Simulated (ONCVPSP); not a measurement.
# An ONCV potential for boron, from input to tests

Task: generate the file, and judge it by its errors in other configurations, its logarithmic derivatives, its ghosts and its cutoff.

The numbers are computed with ONCVPSP 4.0.1 (PBEsol, scalar-relativistic, spin-unpolarised reference atom).

### Step 1. Starting point

The settings as typed:

```json
{
  "element": "boron (B, Z = 5)",
  "type": "optimised norm-conserving Vanderbilt (ONCV)",
  "frozen core": "[He]",
  "valence charge": "3",
  "reference configuration": "2s1.75 2p1.25",
  "partial waves": "2s: rc 1.30 bohr, ncon 4, nbas 9, qcut 4.2 1/bohr, 2 projectors, debl 1.8 Ha; 2p: rc 2.55 bohr, ncon 3, nbas 6, qcut 5 1/bohr, 2 projectors, debl 3.5 Ha; d scattering state at 0.14 Ha: rc 2.80 bohr, ncon 4, nbas 8, qcut 3.7 1/bohr, 2 projectors, debl 2.5 Ha",
  "local potential": "polynomial inside 1.30 bohr (lpopt 5, dvloc0 0 Ha)",
  "core correction": "polynomial model core, fcfact 0.7"
}
```

### Step 2. The generation run

Contents of B.dat:

```
# ATOM AND REFERENCE CONFIGURATION
# atsym  z   nc   nv     iexc    psfile
  B 5.00    1    2  -116133      upf
#
#   n    l    f
    1    0    2.00
    2    0    1.75
    2    1    1.25
#
# PSEUDOPOTENTIAL AND OPTIMIZATION
# lmax
    2
#
#   l,   rc,      ep,       ncon, nbas, qcut
    0    1.30    0.00    4    9    4.20
    1    2.55    0.00    3    6    5.00
    2    2.80    0.14    4    8    3.70
#
# LOCAL POTENTIAL
# lloc, lpopt,  rc(5),   dvloc0
    4    5    1.30    0.00
#
# VANDERBILT-KLEINMAN-BYLANDER PROJECTORs
# l, nproj, debl
    0    2    1.80
    1    2    3.50
    2    2    2.50
#
# MODEL CORE CHARGE
# icmod, fcfact, rcfact
    1    0.70    0.00
#
# LOG DERIVATIVE ANALYSIS
# epsh1, epsh2, depsh
   -2.00    5.00    0.02
#
# OUTPUT GRID
# rlmax, drl
    6.00    0.01
#
# TEST CONFIGURATIONS
# ncnf
    4
# nvcnf
#   n    l    f
    2
    2    0    2.00
    2    1    1.00
#
    2
    2    0    2.00
    2    1    0.00
#
    2
    2    0    1.00
    2    1    0.00
#
    2
    2    0    2.00
    2    1    0.50
#
```

Started as:

```sh
oncvpsp.x < B.dat > B.out
```

The output, B.out (without the consistency checks and plot data):

```text
ONCVPSP  (Optimized Norm-Conservinng Vanderbilt PSeudopotential)
scalar-relativistic version 4.0.1

#   n    l    f        energy (Ha)
    1    0    2.00    -6.6093764E+00
    2    0    1.75    -3.4882132E-01
    2    1    1.25    -1.3518657E-01

Reference configufation results
  iterations    20
  all-electron total energy (Ha)   -2.44163518D+01

Begin loop to  construct optimized pseudo wave functions
and semi-local pseudopoentials for all angular momenta

   Wellstate for l =  0  n =  3
     eigenvalue =   1.4512
     asymptotic potential =   1.9512
     half-point radius =  2.5698

Calculating optimized projector #   1

 for l=   0

    Fraction of norm inside rc  0.231864
    Optimizing pswf for qcut=   4.21 a_B^-1,  ecut=   8.84 Ha
    Residual kinetic energy error=  2.84D-03 Ha

    Energy error per electron        Cutoff
         Ha          eV             Ha
         0.01000     0.27211        6.07
         0.00100     0.02721       17.25
         0.00010     0.00272      115.84
         0.00001     0.00027      141.72

Calculating optimized projector #   2

 for l=   0

    Fraction of norm inside rc  0.186150
    Optimizing pswf for qcut=   4.21 a_B^-1,  ecut=   8.84 Ha
    Residual kinetic energy error=  1.03D-02 Ha

    Energy error per electron        Cutoff
         Ha          eV             Ha
         0.01000     0.27211        8.83
         0.00100     0.02721       25.80
         0.00010     0.00272      160.94
         0.00001     0.00027      190.31

   Wellstate for l =  1  n =  6
     eigenvalue =   3.3648
     asymptotic potential =   3.8648
     half-point radius =  4.9563

Calculating optimized projector #   1

 for l=   1

    Fraction of norm inside rc  0.665061
    Optimizing pswf for qcut=   5.00 a_B^-1,  ecut=  12.48 Ha
    Residual kinetic energy error=  7.98D-07 Ha

    Energy error per electron        Cutoff
         Ha          eV             Ha
         0.01000     0.27211        5.40
         0.00100     0.02721        7.74
         0.00010     0.00272        9.50
         0.00001     0.00027       10.94

Calculating optimized projector #   2

 for l=   1

    Fraction of norm inside rc  0.151421
    Optimizing pswf for qcut=   5.00 a_B^-1,  ecut=  12.48 Ha
    Residual kinetic energy error=  4.46D-04 Ha

    Energy error per electron        Cutoff
         Ha          eV             Ha
         0.01000     0.27211        9.53
         0.00100     0.02721       11.72
         0.00010     0.00272       22.47
         0.00001     0.00027       43.52

   Wellstate for l =  2  n =  3
     eigenvalue =   0.1400
     asymptotic potential =   0.6400
     half-point radius = 10.8143

   Wellstate for l =  2  n =  6
     eigenvalue =   2.6400
     asymptotic potential =   3.1400
     half-point radius =  5.3812

Calculating optimized projector #   1

 for l=   2

    Fraction of norm inside rc  0.046570
    Optimizing pswf for qcut=   3.70 a_B^-1,  ecut=   6.85 Ha
    Residual kinetic energy error=  1.44D-06 Ha

    Energy error per electron        Cutoff
         Ha          eV             Ha
         0.01000     0.27211        0.67
         0.00100     0.02721        1.92
         0.00010     0.00272        3.74
         0.00001     0.00027        5.45

Calculating optimized projector #   2

 for l=   2

    Fraction of norm inside rc  0.204423
    Optimizing pswf for qcut=   3.70 a_B^-1,  ecut=   6.85 Ha
    Residual kinetic energy error=  5.48D-03 Ha

    Energy error per electron        Cutoff
         Ha          eV             Ha
         0.01000     0.27211        6.05
         0.00100     0.02721       13.01
         0.00010     0.00272       35.18
         0.00001     0.00027       40.30

Construct Vanderbilt / Kleinmman-Bylander projectors

B matrix Hermiticity error, ll=   0
   1   2    6.7460E-05

  Orthonormal projector coefficients  5.8384E+00  1.7305E+00

B matrix Hermiticity error, ll=   1
   1   2    3.5132E-06

  Orthonormal projector coefficients -9.3870E-01 -3.7055E-01

B matrix Hermiticity error, ll=   2
   1   2   -7.0302E-07

  Orthonormal projector coefficients -3.4117E+01 -6.1768E-01

Model core correction analysis
  based on d2Exc/dn_idn_j

d2excae - all-electron derivatives

   -4.466438D-02   -3.486552D-02
   -3.555530D-02   -2.924273D-02

d2excps - pseudofunction derivatives with no core correction

   -4.508587D-02   -3.683578D-02
   -3.752321D-02   -3.108338D-02

rms 2nd derivative error    1.682274E-03

Polynomial model core charge

d2excps - pseudofunction derivatives with core correction

   -4.376388D-02   -3.614519D-02
   -3.683303D-02   -3.052928D-02

rms 2nd derivative error    1.197527E-03

Pseudoatom total energy   -2.524597

Diagnostic tests using Vanderbilt-Kleinman-Bylander pseudopotentials
  1 or more projectors used as specified by nproj input data

   l    rcore       rmatch      e in        delta e   norm test  slope test

   0   1.3047798   1.3443958  -0.3488213  -0.0000016   1.0000172   1.0000041
   0   1.3047798   1.3443958   1.4511787   0.0000074   1.0001159   1.0001159

   1   2.5651280   2.6430109  -0.1351866  -0.0000033   0.9999957   0.9999777
   1   2.5651280   2.6430109   3.3648134   0.0001336   0.9999077   0.9999077

   2   2.8059425   2.8911369   0.1400000   0.0000011   1.0000016   1.0000016
   2   2.8059425   2.8911369   2.6400000   0.0000254   1.0000149   1.0000149

 Testing for bound ghosts
   n   l    E NL Schr. Eq   E Basis Diag.   E Cutoff

   1   0       -0.348823       -0.309819    203.53

   2   1       -0.135190       -0.133888     23.40

       2                      -23.951178     43.36  WARNING - GHOST(-)

 Testing for highly-localized positive-energy ghosts
       l    <radius>/rc     E Basis Diag.   E Cutoff

Test configuration 0

   n   l     f        eae           eps        diff
   1   0  2.0000   -6.60937639
   2   0  1.7500   -0.34882132   -0.34882294   -1.62D-06
   2   1  1.2500   -0.13518657   -0.13518991   -3.34D-06

    Total energies and differences
      AE_ref= -2.44163518D+01  AE_tst= -2.44163518D+01  dif=  0.00D+00
      PS_ref= -2.52459724D+00  PS_tst= -2.52459724D+00  dif=  3.11D-15
      PSP excitation error= -3.11D-15

Test configuration 1

   n   l     f        eae           eps        diff
   1   0  2.0000   -6.59831055
   2   0  2.0000   -0.34401757   -0.34365501    3.63D-04
   2   1  1.0000   -0.13065645   -0.13048056    1.76D-04

    Total energies and differences
      AE_ref= -2.44163518D+01  AE_tst= -2.44697267D+01  dif= -5.34D-02
      PS_ref= -2.52459724D+00  PS_tst= -2.57794894D+00  dif= -5.34D-02
      PSP excitation error= -2.32D-05

Test configuration 2

   n   l     f        eae           eps        diff
   1   0  2.0000   -7.07542929
   2   0  2.0000   -0.71213256   -0.70830377    3.83D-03

    Total energies and differences
      AE_ref= -2.44163518D+01  AE_tst= -2.41706085D+01  dif=  2.46D-01
      PS_ref= -2.52459724D+00  PS_tst= -2.28103405D+00  dif=  2.44D-01
      PSP excitation error=  2.18D-03

Test configuration 3

   n   l     f        eae           eps        diff
   1   0  2.0000   -7.71810875
   2   0  1.0000   -1.14948505   -1.14317337    6.31D-03

    Total energies and differences
      AE_ref= -2.44163518D+01  AE_tst= -2.32422603D+01  dif=  1.17D+00
      PS_ref= -2.52459724D+00  PS_tst= -1.35774440D+00  dif=  1.17D+00
      PSP excitation error=  7.24D-03

Test configuration 4

   n   l     f        eae           eps        diff
   1   0  2.0000   -6.81220709
   2   0  2.0000   -0.51548085   -0.51430321    1.18D-03
   2   1  0.5000   -0.29434206   -0.29262337    1.72D-03

    Total energies and differences
      AE_ref= -2.44163518D+01  AE_tst= -2.43647926D+01  dif=  5.16D-02
      PS_ref= -2.52459724D+00  PS_tst= -2.47339931D+00  dif=  5.12D-02
      PSP excitation error=  3.61D-04
```

Wall time 4 s (1 thread, shared host).

All-electron and pseudo partial waves u(r) = r·R(r), from the program's wave files:

```csv
r (bohr),2p AE,2p PS,2s AE,2s PS
0.140,0.0486,0.0185,-0.3004,0.0602
0.280,0.1442,0.0714,-0.2398,0.1274
0.420,0.2473,0.1517,-0.0602,0.2002
0.560,0.3420,0.2489,0.1390,0.2847
0.700,0.4227,0.3515,0.3182,0.3777
0.840,0.4890,0.4483,0.4645,0.4708
0.980,0.5414,0.5308,0.5760,0.5675
1.120,0.5800,0.5935,0.6544,0.6518
1.260,0.6062,0.6347,0.7036,0.7036
1.400,0.6214,0.6559,0.7288,0.7287
1.540,0.6276,0.6603,0.7347,0.7347
1.680,0.6262,0.6526,0.7258,0.7258
1.820,0.6188,0.6371,0.7059,0.7059
1.960,0.6066,0.6173,0.6780,0.6780
2.100,0.5907,0.5958,0.6448,0.6447
2.240,0.5720,0.5738,0.6081,0.6081
2.380,0.5513,0.5516,0.5696,0.5696
2.520,0.5292,0.5292,0.5304,0.5304
2.660,0.5061,0.5061,0.4915,0.4915
2.800,0.4826,0.4826,0.4536,0.4535
2.940,0.4590,0.4590,0.4170,0.4170
3.080,0.4355,0.4355,0.3821,0.3821
3.220,0.4124,0.4124,0.3492,0.3492
3.360,0.3898,0.3898,0.3184,0.3184
3.500,0.3679,0.3679,0.2896,0.2896
3.640,0.3467,0.3467,0.2630,0.2630
```

Densities times 4π (e/bohr³); a dash where the program caps the true core:

```csv
r (bohr),pseudo valence,true core,model core
0.140,0.3451,–,12.78
0.420,0.5604,–,7.71
0.700,0.8247,1.326,1.32
0.980,0.9534,0.1203,0.1203
1.260,0.8629,0.01164,0.01164
1.540,0.6282,0.00117,0.00117
1.820,0.4164,0.0001209,0.0001209
2.100,0.2656,1.278e-05,1.278e-05
2.380,0.1674,1.405e-06,1.405e-06
2.660,0.105,1.929e-07,1.929e-07
2.940,0.06567,0,0
3.220,0.04108,0,0
3.500,0.02579,0,0
```

### Step 3. The configuration tests of the same run

The tests as a table, with energies relative to 2s1.75 2p1.25.

| valence configuration | charge | ΔE all-electron (eV) | error AE − PS (meV) |
| --- | --- | --- | --- |
| 2s2 2p1 | 0 | -1.452 | -0.6 |
| 2s2 2p0 | +1 | 6.687 | +59 |
| 2s1 2p0 | +2 | 31.949 | +197 |
| 2s2 2p0.5 | +0.5 | 1.403 | +9.8 |

### Step 4. Scattering by logarithmic derivatives

Taken from the files of the generation run. The phase is arctan(r·R′/R) of the radial function R, unwrapped, with energies in Ha. A pole is an energy at which the radial function vanishes at the test radius. The pseudo phase is shifted by a multiple of π to meet the all-electron one at the reference energy. Levels narrower than the energy grid can be missing from the poles. The last column is the largest difference on the grid between −0.5 and +0.5 Ha.

```tsv
channel	radius (bohr)	reference (Ha)	poles AE	poles PS	window around the reference with phases within 0.05 rad (Ha)	largest difference near zero (rad)
s	1.32	-0.35	3.41	3.38	the whole range	0.000
p	2.60	-0.14	0.18, 2.53	0.18, 2.57	below 0.6	0.013
d	2.84	0.14	1.29, 3.97	1.31, 4.18	below 4.6	0.002
```

Phases (rad) along the scan:

```csv
E (Ha),p AE,p PS,s AE,s PS
-1.98,1.318,1.318,0.740,0.738
-1.62,1.279,1.279,0.559,0.557
-1.26,1.217,1.218,0.301,0.301
-0.90,1.095,1.097,-0.036,-0.036
-0.54,0.713,0.718,-0.402,-0.402
-0.18,-0.917,-0.917,-0.715,-0.715
0.18,-1.574,-1.569,-0.944,-0.944
0.54,-1.884,-1.855,-1.105,-1.105
0.90,-2.690,-2.474,-1.220,-1.220
1.26,-4.136,-3.997,-1.306,-1.306
1.62,-4.477,-4.439,-1.372,-1.372
1.98,-4.604,-4.587,-1.425,-1.425
2.34,-4.679,-4.671,-1.469,-1.469
2.70,-4.740,-4.736,-1.507,-1.508
3.06,-4.804,-4.803,-1.541,-1.542
3.42,-4.897,-4.897,-1.572,-1.574
3.78,-5.114,-5.100,-1.601,-1.605
4.14,-6.264,-5.998,-1.630,-1.636
4.50,-7.433,-7.312,-1.659,-1.669
4.86,-7.648,-7.590,-1.690,-1.705
```

### Step 5. Plane-wave cutoff and ghosts

From the same output: the cutoffs (Ha) at which the residual kinetic energy of the hardest occupied pseudo-wave falls to 1 and 0.1 mHa per electron are 17 Ha and 116 Ha.

The program's own ghost test: GHOST(-) flagged for d at -651.7 eV; no localised positive-energy state flagged.

Cutoff (Ha) at which the first wave of each channel reaches a given error (Ha per electron):

```csv
error,s,p,d
1.0e-02,6.1,5.4,0.7
3.2e-03,8.6,6.6,1.2
1.0e-03,17.3,7.7,1.9
3.2e-04,47.2,8.7,2.8
1.0e-04,115.8,9.5,3.7
3.2e-05,131.8,10.3,4.7
1.0e-05,141.7,10.9,5.5
```

### Step 6. What came out

```
                                                quantity                  value
  cutoffs for 1 and 0.1 mHa per electron, occupied waves       17 Ha and 116 Ha
                                            bound ghosts        d at -651.74 eV
                                          GHOST(+) flags     none at low energy
                            largest test error (AE − PS)  +197 meV, for 2s1 2p0
largest phase difference near zero energy, channels read              0.013 rad
 rms error of d²Exc/dn², without and with the model core      1.68 and 1.20 mHa
```

It has a bound ghost (d), a state that the atom doesn't have, and that rules the file out. By total energies transferability is poor: the largest error is 197 meV on 31.9 eV, for 2s1 2p0. The potential is soft on the atom at that tolerance: the looser tolerance needs 17 Ha. The tighter tolerance needs 116 Ha, and converged work needs a cutoff nearer that. At the looser tolerance the 2s wave is the slowest; 2p needs 8 Ha. Near zero energy the phases of the channels with partial waves agree within 0.013 rad. These are tests on the free atom; a crystal test is still owed.
